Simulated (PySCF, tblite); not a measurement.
# C₇H₇FO: changes of charge, electronic excitations

Wanted: changes of charge, electronic excitations for C₇H₇FO (`COc1ccc(F)cc1`).

Programs: tblite 0.8.0 and PySCF 2.14.0, with routines of our own; each step states its level. All values are computed. Atoms count from 0.

## (1) The system as given

16 atoms, charge 0, multiplicity 1; geometry from: start built from the parent or by distance geometry.

## (2) Geometry optimisation with GFN2-xTB

What the job is given:

```
{"job": {"kind": "relax", "xc": "GFN2-xTB", "basis": "xTB"}, "charge": 0, "multiplicity": 1}
C      2.731600     0.145700     0.098600
O      1.718300    -0.668700    -0.507000
C      0.415500    -0.365800    -0.248700
C     -0.546300    -1.175600    -0.862500
C     -1.905000    -0.939100    -0.644200
C     -2.323400     0.139700     0.104700
F     -3.644100     0.399500     0.286800
C     -1.341200     0.975700     0.703600
C      0.005800     0.709800     0.514500
H      2.663000     0.098000     1.218700
H      2.407100     1.202500    -0.141800
H      3.707200    -0.102100    -0.307100
H     -0.241600    -2.047100    -1.439000
H     -2.663800    -1.559100    -1.105200
H     -1.705300     1.829400     1.303400
H      0.707000     1.375100     1.002500
```

Launch:

```bash
$ OMP_NUM_THREADS=1 python redox_run.py task.json out
```

This one command runs all jobs of the session in turn.

What it wrote:

```text
step      E/eV     max force
  0    -743.77702    2.242
  1    -743.91405    0.883
  2    -743.95520    0.716
  3    -743.98523    0.463
  4    -743.99733    0.260
  5    -744.00234    0.216
  6    -744.00535    0.180
  7    -744.00832    0.139
  8    -744.01086    0.125
  9    -744.01272    0.109
 10    -744.01440    0.098
 11    -744.01627    0.108
 12    -744.01823    0.128
 13    -744.01987    0.108
 14    -744.02119    0.104
 15    -744.02255    0.108
 16    -744.02398    0.106
 17    -744.02518    0.085
 18    -744.02597    0.049
 19    -744.02642    0.045
 20    -744.02669    0.041
 21    -744.02686    0.035
 22    -744.02696    0.026
 23    -744.02704    0.024
 24    -744.02713    0.035
 25    -744.02723    0.039
 26    -744.02733    0.034
 27    -744.02743    0.026
 28    -744.02754    0.030
 29    -744.02768    0.034
 30    -744.02784    0.031
 31    -744.02799    0.036
 32    -744.02813    0.030
 33    -744.02826    0.033
 34    -744.02838    0.033
 35    -744.02850    0.027
 36    -744.02862    0.025
 37    -744.02873    0.025
 38    -744.02881    0.023
 39    -744.02888    0.022
 40    -744.02894    0.018
 41    -744.02898    0.018
 42    -744.02902    0.014
 43    -744.02904    0.012
 44    -744.02906    0.012
 45    -744.02908    0.014
 46    -744.02910    0.012
 47    -744.02912    0.010
```

Relaxation path: (not every step is listed)

```csv
step,energy from step 0 (eV),largest force (eV/Å)
0,0.0000,2.2425
1,-0.1370,0.8827
2,-0.1782,0.7161
3,-0.2082,0.4629
4,-0.2203,0.2600
5,-0.2253,0.2159
6,-0.2283,0.1797
7,-0.2313,0.1393
8,-0.2338,0.1247
11,-0.2392,0.1085
14,-0.2442,0.1036
17,-0.2482,0.0854
20,-0.2497,0.0410
23,-0.2500,0.0244
26,-0.2503,0.0341
29,-0.2507,0.0340
32,-0.2511,0.0300
35,-0.2515,0.0274
38,-0.2518,0.0233
41,-0.2520,0.0181
42,-0.2520,0.0145
43,-0.2520,0.0121
44,-0.2520,0.0120
45,-0.2521,0.0141
46,-0.2521,0.0119
47,-0.2521,0.0096
```

Close pairs (by a distance rule), those that changed most:

| bond | before (Å) | after (Å) | change (Å) |
| --- | --- | --- | --- |
| C5–C7 | 1.422 | 1.380 | -0.042 |
| C0–H10 | 1.131 | 1.095 | -0.037 |
| C0–H9 | 1.123 | 1.095 | -0.029 |
| C0–O1 | 1.434 | 1.407 | -0.027 |
| C7–H14 | 1.105 | 1.079 | -0.026 |
| C3–C4 | 1.396 | 1.378 | -0.018 |
| C3–H12 | 1.088 | 1.078 | -0.011 |
| C2–C8 | 1.381 | 1.391 | +0.010 |

The next job starts from the end point, and lists it.

## (3) Infrared spectrum with GFN2-xTB

What the job is given:

```
{"job": {"kind": "ir", "xc": "GFN2-xTB", "basis": "xTB"}, "charge": 0, "multiplicity": 1}
C      2.699642     0.167533     0.083993
O      1.693801    -0.641298    -0.477083
C      0.392446    -0.327273    -0.236766
C     -0.552776    -1.160399    -0.840884
C     -1.901697    -0.937176    -0.667696
C     -2.306898     0.128540     0.118203
F     -3.628802     0.353313     0.295026
C     -1.393903     0.966434     0.724544
C     -0.039070     0.738705     0.546196
H      2.665036     0.153218     1.177955
H      2.628280     1.200830    -0.269978
H      3.641726    -0.263062    -0.250991
H     -0.200045    -1.980311    -1.445223
H     -2.638161    -1.572858    -1.132855
H     -1.739139     1.790498     1.328772
H      0.664361     1.401194     1.023965
```

What it wrote:

```text
mode    cm-1     km/mol
  1      83.6      0.80
  2     155.7      9.99
  3     223.1      1.87
  4     234.0      1.04
  5     359.4      4.56
  6     366.2      0.04
  7     386.7      0.00
  8     398.1      2.82
  9     490.7      0.07
 10     500.3      0.57
 11     610.7      0.59
 12     660.3      0.02
 13     720.4     73.15
 14     804.5     68.38
 15     856.9      2.37
 16     858.7      2.44
 17     893.9      0.59
 18     913.5      0.05
 19    1006.9     16.71
 20    1062.3     34.78
 21    1114.8      2.40
 22    1121.4      2.08
 23    1152.2      8.34
 24    1172.3     23.23
 25    1192.7    278.82
 26    1257.4     10.49
 27    1277.4     20.63
 28    1336.5     16.51
 29    1401.2      0.98
 30    1418.5     10.62
 31    1471.2      6.36
 32    1477.9    269.23
 33    1484.6     44.39
 34    1586.5     14.14
 35    1609.9      7.89
 36    2934.5     40.36
 37    2947.6     31.86
 38    3030.3     14.27
 39    3104.2      6.40
 40    3107.7     11.26
 41    3115.1     26.88
 42    3118.4      8.20
ZPE 317.119  H(298)-E 340.574  G(298)-E 232.164 kJ/mol  S 363.61 J/(mol K)
```

The strongest bands and the atoms that carry them (share of the mass-weighted mode):

```csv
cm⁻¹,km/mol,atoms
720,73.2,"O1 23 %, F6 22 %, C7 13 %, C8 11 %"
804,68.4,"H15 29 %, H14 15 %, H12 11 %"
1062,34.8,"O1 35 %, C0 34 %"
1193,278.8,"H12 22 %, C5 20 %, H15 18 %, C2 12 %"
1478,269.2,"C2 13 %, H9 12 %, C5 12 %, H10 11 %"
1485,44.4,"H9 31 %, H10 30 %"
2934,40.4,"H9 47 %, H10 44 %"
2948,31.9,"H10 50 %, H9 46 %"
```

## (4) Optimising the geometry at PBE0-D3(BJ)/def2-SVP

The job, as its differences from that of step 3:

```diff
@@ -1,2 +1,2 @@
-{"job": {"kind": "ir", "xc": "GFN2-xTB", "basis": "xTB"}, "charge": 0, "multiplicity": 1}
+{"job": {"xc": "PBE0", "basis": "def2-SVP", "d3": "d3bj", "grid": 1, "kind": "geom"}, "charge": 0, "multiplicity": 1}
 C      2.699642     0.167533     0.083993
```

What it wrote:

```text
step   0  E = -445.19757707  max force = 0.019549
step   1  E = -445.19895492  max force = 0.002887
step   2  E = -445.19898104  max force = 0.000541
step   3  E = -445.19898758  max force = 0.001140
step   4  E = -445.19899288  max force = 0.000155
optimisation converged
```

Run time: 54 s. Hardware: 1 thread of Arm Neoverse V2, shared host; peak memory 0.65 GiB.

The steps of the relaxation:

```
step  energy from step 0 (eV)  largest force component (eV/Å)
   0                   0.0000                          1.0053
   1                  -0.0375                          0.1485
   2                  -0.0382                          0.0278
   3                  -0.0384                          0.0586
   4                  -0.0385                          0.0080
```

Distances of close pairs at the start and the end, largest changes first:

```
  bond  before (Å)  after (Å)  change (Å)
 C5–F6       1.352      1.335      -0.017
C3–H12       1.078      1.091      +0.013
C4–H13       1.078      1.092      +0.013
C7–H14       1.079      1.092      +0.013
C8–H15       1.078      1.090      +0.012
 C7–C8       1.385      1.397      +0.011
C0–H10       1.095      1.105      +0.010
 C0–H9       1.095      1.105      +0.010
```

The next job starts from the end point, and lists it.

| at the end point | value |
| --- | --- |
| point group (found at 0.08 Å tolerance) | Cs |
| rotational constants (GHz, main isotopes) | 4.923, 0.974, 0.817 |
| dipole moment (D) | 2.33 |

## (5) Harmonic vibrations (C7H7FO): PBE0-D3(BJ)/def2-SVP

What the job is given:

```
{"job": {"xc": "PBE0", "basis": "def2-SVP", "d3": "d3bj", "grid": 2, "kind": "hessian"}, "charge": 0, "multiplicity": 1}
C      2.685966     0.224919     0.079796
O      1.709164    -0.592974    -0.496597
C      0.409244    -0.320354    -0.253423
C     -0.525414    -1.174570    -0.855990
C     -1.885632    -0.978182    -0.666759
C     -2.318180     0.078401     0.130172
F     -3.627344     0.265308     0.312818
C     -1.411433     0.934270     0.733917
C     -0.041931     0.737098     0.543668
H      2.641062     0.206285     1.183599
H      2.599583     1.272853    -0.259544
H      3.658242    -0.170705    -0.240463
H     -0.154314    -1.993778    -1.474260
H     -2.623750    -1.635576    -1.129797
H     -1.779597     1.754645     1.352697
H      0.661105     1.417571     1.024222
```

What it wrote:

```text
coarse grid: 14120 points
cycle   1  E = -445.0541679430  dE =  1.491e+00  |g| = 6.213e-01  |ddm| = 4.752e+00
cycle   2  E = -445.0062531880  dE =  4.791e-02  |g| = 8.185e-01  |ddm| = 1.443e+00
cycle   3  E = -445.1249544123  dE = -1.187e-01  |g| = 1.171e-01  |ddm| = 8.499e-01
cycle   4  E = -445.1277173968  dE = -2.763e-03  |g| = 4.359e-02  |ddm| = 1.625e-01
cycle   5  E = -445.1281491038  dE = -4.317e-04  |g| = 1.432e-02  |ddm| = 5.968e-02
cycle   6  E = -445.1282012152  dE = -5.211e-05  |g| = 3.738e-03  |ddm| = 2.110e-02
cycle   7  E = -445.1282045333  dE = -3.318e-06  |g| = 1.324e-03  |ddm| = 5.051e-03
final grid: 138872 points
cycle   8  E = -445.1989665454  dE = -3.869e-05  |g| = 1.163e-02  |ddm| = 4.810e-02
cycle   9  E = -445.1989353407  dE =  3.120e-05  |g| = 1.746e-02  |ddm| = 2.494e-02
cycle  10  E = -445.1989947775  dE = -5.944e-05  |g| = 1.355e-03  |ddm| = 1.598e-02
cycle  11  E = -445.1989952172  dE = -4.397e-07  |g| = 2.767e-04  |ddm| = 1.798e-03
cycle  12  E = -445.1989952306  dE = -1.344e-08  |g| = 1.563e-04  |ddm| = 5.163e-04
cycle  13  E = -445.1989952369  dE = -6.249e-09  |g| = 3.320e-05  |ddm| = 2.085e-04
cycle  14  E = -445.1989952371  dE = -2.500e-10  |g| = 1.315e-05  |ddm| = 4.647e-05
cycle  15  E = -445.1989952372  dE = -3.524e-11  |g| = 1.790e-06  |ddm| = 1.322e-05
converged SCF energy = -445.1989952372

mode    cm-1
  1      87.5
  2     165.4
  3     236.9
  4     256.6
  5     387.8
  6     389.2
  7     436.3
  8     438.6
  9     532.3
 10     534.2
 11     650.2
 12     722.2
 13     752.2
 14     816.8
 15     860.1
 16     876.2
 17     947.4
 18     974.1
 19    1019.1
 20    1106.5
 21    1126.0
 22    1158.0
 23    1175.5
 24    1206.4
 25    1284.2
 26    1295.4
 27    1352.0
 28    1399.0
 29    1466.3
 30    1467.8
 31    1474.6
 32    1485.5
 33    1578.4
 34    1677.3
 35    1717.5
 36    3018.5
 37    3099.2
 38    3177.2
 39    3227.7
 40    3231.3
 41    3241.7
 42    3246.5
ZPE 330.741  H(298)-E 353.177  G(298)-E 246.556 kJ/mol  S 357.61 J/(mol K)
```

It took 13 min on 1 thread of Arm Neoverse V2, shared host; peak memory 2.3 GiB.

Zero-point energy 330.74 kJ/mol (xTB gave 317.12).

## (6) Single point (C₇H₇FO): wB97X-D3(BJ)/ma-def2-SVP

Geometry: PBE0-D3(BJ)/def2-SVP.

The job, as its differences from that of step 5:

```diff
@@ -1,2 +1,2 @@
-{"job": {"xc": "PBE0", "basis": "def2-SVP", "d3": "d3bj", "grid": 2, "kind": "hessian"}, "charge": 0, "multiplicity": 1}
+{"job": {"kind": "sp", "xc": "wB97X", "basis": "ma-def2-SVP", "d3": "d3bj", "grid": 2}, "charge": 0, "multiplicity": 1}
 C      2.685966     0.224919     0.079796
```

What it wrote:

```text
coarse grid: 14120 points
cycle   1  E = -445.6923565818  dE =  1.959e+00  |g| = 6.333e-01  |ddm| = 9.639e+00
cycle   2  E = -445.7151594846  dE = -2.280e-02  |g| = 6.081e-01  |ddm| = 3.820e+00
cycle   3  E = -445.7768021717  dE = -6.164e-02  |g| = 7.263e-02  |ddm| = 2.260e+00
cycle   4  E = -445.7778236688  dE = -1.021e-03  |g| = 2.788e-02  |ddm| = 2.171e-01
cycle   5  E = -445.7780102387  dE = -1.866e-04  |g| = 7.778e-03  |ddm| = 1.074e-01
cycle   6  E = -445.7780259331  dE = -1.569e-05  |g| = 1.559e-03  |ddm| = 2.581e-02
cycle   7  E = -445.7780267652  dE = -8.321e-07  |g| = 7.111e-04  |ddm| = 8.075e-03
final grid: 138872 points
cycle   8  E = -445.8456002506  dE = -2.853e-05  |g| = 5.785e-03  |ddm| = 1.561e-01
cycle   9  E = -445.8455996337  dE =  6.169e-07  |g| = 6.386e-03  |ddm| = 3.234e-02
cycle  10  E = -445.8456066374  dE = -7.004e-06  |g| = 3.028e-04  |ddm| = 1.388e-02
cycle  11  E = -445.8456066664  dE = -2.908e-08  |g| = 1.814e-04  |ddm| = 1.718e-03
cycle  12  E = -445.8456066764  dE = -9.960e-09  |g| = 4.891e-05  |ddm| = 5.154e-04
converged SCF energy = -445.8456066764
```

It took 12 s on 1 thread of Arm Neoverse V2, shared host; peak memory 0.99 GiB.

## (7) Single point (C7H7FO+ (doublet)): wB97X-D3(BJ)/ma-def2-SVP

Geometry: PBE0-D3(BJ)/def2-SVP, that of another charge or spin state.

The job, as its differences from that of step 6:

```diff
@@ -1,2 +1,2 @@
-{"job": {"kind": "sp", "xc": "wB97X", "basis": "ma-def2-SVP", "d3": "d3bj", "grid": 2}, "charge": 0, "multiplicity": 1}
+{"job": {"kind": "sp", "xc": "wB97X", "basis": "ma-def2-SVP", "d3": "d3bj", "grid": 2}, "charge": 1, "multiplicity": 2}
 C      2.685966     0.224919     0.079796
```

What it wrote:

```text
final grid: 138872 points
cycle   1  E = -445.5209595987  dE = -2.141e-02  |g| = 1.612e-01  |ddm| = 1.194e+00
cycle   2  E = -445.5250619369  dE = -4.102e-03  |g| = 1.403e-01  |ddm| = 6.934e-01
cycle   3  E = -445.5330026924  dE = -7.941e-03  |g| = 2.579e-02  |ddm| = 2.764e-01
cycle   4  E = -445.5333409528  dE = -3.383e-04  |g| = 7.103e-03  |ddm| = 6.632e-02
cycle   5  E = -445.5334378663  dE = -9.691e-05  |g| = 4.332e-03  |ddm| = 3.324e-02
cycle   6  E = -445.5334757210  dE = -3.785e-05  |g| = 2.170e-03  |ddm| = 1.416e-02
cycle   7  E = -445.5334908848  dE = -1.516e-05  |g| = 1.453e-03  |ddm| = 8.991e-03
cycle   8  E = -445.5334991546  dE = -8.270e-06  |g| = 7.559e-04  |ddm| = 7.689e-03
cycle   9  E = -445.5335026273  dE = -3.473e-06  |g| = 2.991e-04  |ddm| = 6.583e-03
cycle  10  E = -445.5335030670  dE = -4.397e-07  |g| = 1.769e-04  |ddm| = 2.354e-03
cycle  11  E = -445.5335031445  dE = -7.752e-08  |g| = 7.435e-05  |ddm| = 1.131e-03
cycle  12  E = -445.5335031577  dE = -1.320e-08  |g| = 4.221e-05  |ddm| = 3.047e-04
cycle  13  E = -445.5335031629  dE = -5.144e-09  |g| = 2.437e-05  |ddm| = 2.410e-04
converged SCF energy = -445.5335031629
```

Run time: 30 s. Hardware: 1 thread of Arm Neoverse V2, shared host; peak memory 1.1 GiB.

## (8) Optimising the geometry with GFN2-xTB

This step treats C₇H₇FO+ (doublet), labelled `CO[C]1C=CC(=[F+])C=C1` (the label fixes atoms and charge, not where charge and spin sit).

What the job is given:

```
{"job": {"kind": "relax", "xc": "GFN2-xTB", "basis": "xTB"}, "charge": 1, "multiplicity": 2}
C      2.702200     0.218800     0.074500
O      1.698400    -0.584300    -0.519600
C      0.426700    -0.328000    -0.250200
C     -0.527900    -1.159900    -0.876600
C     -1.888900    -0.982000    -0.655400
C     -2.329200     0.076700     0.121400
F     -3.626900     0.271100     0.301800
C     -1.400000     0.943300     0.738900
C     -0.032900     0.730300     0.542400
H      2.631700     0.203600     1.188900
H      2.592700     1.268900    -0.266400
H      3.649800    -0.177400    -0.240600
H     -0.165500    -1.991400    -1.457700
H     -2.616300    -1.637500    -1.138700
H     -1.787100     1.771600     1.353200
H      0.654700     1.419500     1.045200
```

What it wrote:

```text
step      E/eV     max force
  0    -730.65171    2.072
  1    -730.73761    0.817
  2    -730.75857    0.487
  3    -730.77330    0.302
  4    -730.77805    0.189
  5    -730.78071    0.141
  6    -730.78275    0.139
  7    -730.78454    0.118
  8    -730.78578    0.086
  9    -730.78671    0.061
 10    -730.78763    0.073
 11    -730.78874    0.100
 12    -730.78997    0.104
 13    -730.79108    0.086
 14    -730.79200    0.091
 15    -730.79287    0.079
 16    -730.79370    0.075
 17    -730.79444    0.061
 18    -730.79497    0.062
 19    -730.79528    0.049
 20    -730.79546    0.027
 21    -730.79557    0.020
 22    -730.79565    0.018
 23    -730.79570    0.017
 24    -730.79575    0.016
 25    -730.79577    0.011
 26    -730.79579    0.008
```

Along the way:

```
step  energy from step 0 (eV)  largest force (eV/Å)
   0                   0.0000                2.0721
   1                  -0.0859                0.8175
   2                  -0.1069                0.4875
   3                  -0.1216                0.3020
   4                  -0.1263                0.1892
   5                  -0.1290                0.1408
   6                  -0.1310                0.1390
   7                  -0.1328                0.1182
   8                  -0.1341                0.0856
   9                  -0.1350                0.0610
  10                  -0.1359                0.0730
  11                  -0.1370                0.1004
  12                  -0.1383                0.1043
  13                  -0.1394                0.0862
  14                  -0.1403                0.0914
  15                  -0.1412                0.0792
  16                  -0.1420                0.0750
  17                  -0.1427                0.0613
  18                  -0.1433                0.0616
  19                  -0.1436                0.0485
  20                  -0.1438                0.0273
  21                  -0.1439                0.0201
  22                  -0.1439                0.0176
  23                  -0.1440                0.0171
  24                  -0.1440                0.0161
  25                  -0.1441                0.0110
  26                  -0.1441                0.0077
```

Close pairs (by a distance rule), those that changed most:

```
  bond  before (Å)  after (Å)  change (Å)
 C7–C8       1.397      1.368      -0.029
 C2–C8       1.400      1.425      +0.025
 C3–C4       1.390      1.366      -0.025
 C0–H9       1.117      1.095      -0.022
 O1–C2       1.325      1.303      -0.022
C7–H14       1.101      1.080      -0.022
 C4–C5       1.385      1.406      +0.021
 C2–C3       1.413      1.432      +0.019
```

The final coordinates are the input of the step that follows.

## (9) Harmonic vibrations with GFN2-xTB

What the job is given:

```
{"job": {"kind": "ir", "xc": "GFN2-xTB", "basis": "xTB"}, "charge": 1, "multiplicity": 2}
C      2.722323     0.210103     0.068309
O      1.658079    -0.547843    -0.457980
C      0.401748    -0.287640    -0.228470
C     -0.535310    -1.170579    -0.855252
C     -1.878871    -0.994689    -0.684217
C     -2.327715     0.069268     0.117253
F     -3.614620     0.246836     0.285781
C     -1.431286     0.953872     0.746924
C     -0.084348     0.781759     0.577824
H      2.722883     0.195994     1.163033
H      2.679511     1.250184    -0.270776
H      3.634528    -0.256468    -0.302760
H     -0.144180    -1.972753    -1.462807
H     -2.601272    -1.649258    -1.148381
H     -1.824883     1.754856     1.355076
H      0.604985     1.459455     1.057677
```

What it wrote:

```text
mode    cm-1     km/mol
  1      79.4      0.40
  2     109.4      0.91
  3     175.4      9.09
  4     210.0      7.80
  5     298.7      0.01
  6     356.4      0.28
  7     364.8      7.83
  8     396.7      4.97
  9     473.8      1.48
 10     504.4      2.33
 11     593.1      0.12
 12     688.4      0.59
 13     730.3     29.88
 14     781.7      1.30
 15     843.5    100.12
 16     849.9      1.05
 17     913.6      1.66
 18     920.5      0.27
 19     972.2      1.29
 20    1029.4     27.99
 21    1058.1      0.40
 22    1096.8     11.80
 23    1126.7      3.93
 24    1146.9     14.23
 25    1218.6      6.11
 26    1241.4     69.09
 27    1304.0     27.04
 28    1342.2     81.05
 29    1380.0     13.53
 30    1403.8     36.52
 31    1412.2      1.00
 32    1413.8     59.60
 33    1435.5    335.89
 34    1459.4      0.29
 35    1586.1     69.93
 36    2946.6      1.40
 37    2956.9     33.77
 38    3036.5     23.99
 39    3098.9      3.28
 40    3099.4     12.57
 41    3109.1     31.54
 42    3110.1      1.50
ZPE 312.671  H(298)-E 337.034  G(298)-E 224.776 kJ/mol  S 376.51 J/(mol K)
```

The strongest bands and the atoms that carry them (share of the mass-weighted mode):

| cm⁻¹ | km/mol | atoms |
| --- | --- | --- |
| 844 | 100.1 | H12 21 %, H13 17 %, H15 14 %, C2 10 % |
| 1241 | 69.1 | H15 26 %, C5 20 %, H14 14 % |
| 1342 | 81.0 | C2 24 %, C5 16 %, H10 15 %, H9 15 % |
| 1404 | 36.5 | H11 53 %, H9 21 %, H10 21 % |
| 1414 | 59.6 | C4 23 %, C5 21 %, C7 12 % |
| 1436 | 335.9 | C2 27 %, C5 16 % |
| 1586 | 69.9 | C7 23 %, C4 23 %, C3 22 %, C8 19 % |
| 2957 | 33.8 | H10 48 %, H9 47 % |

(Part 1 of 3 ends here.)
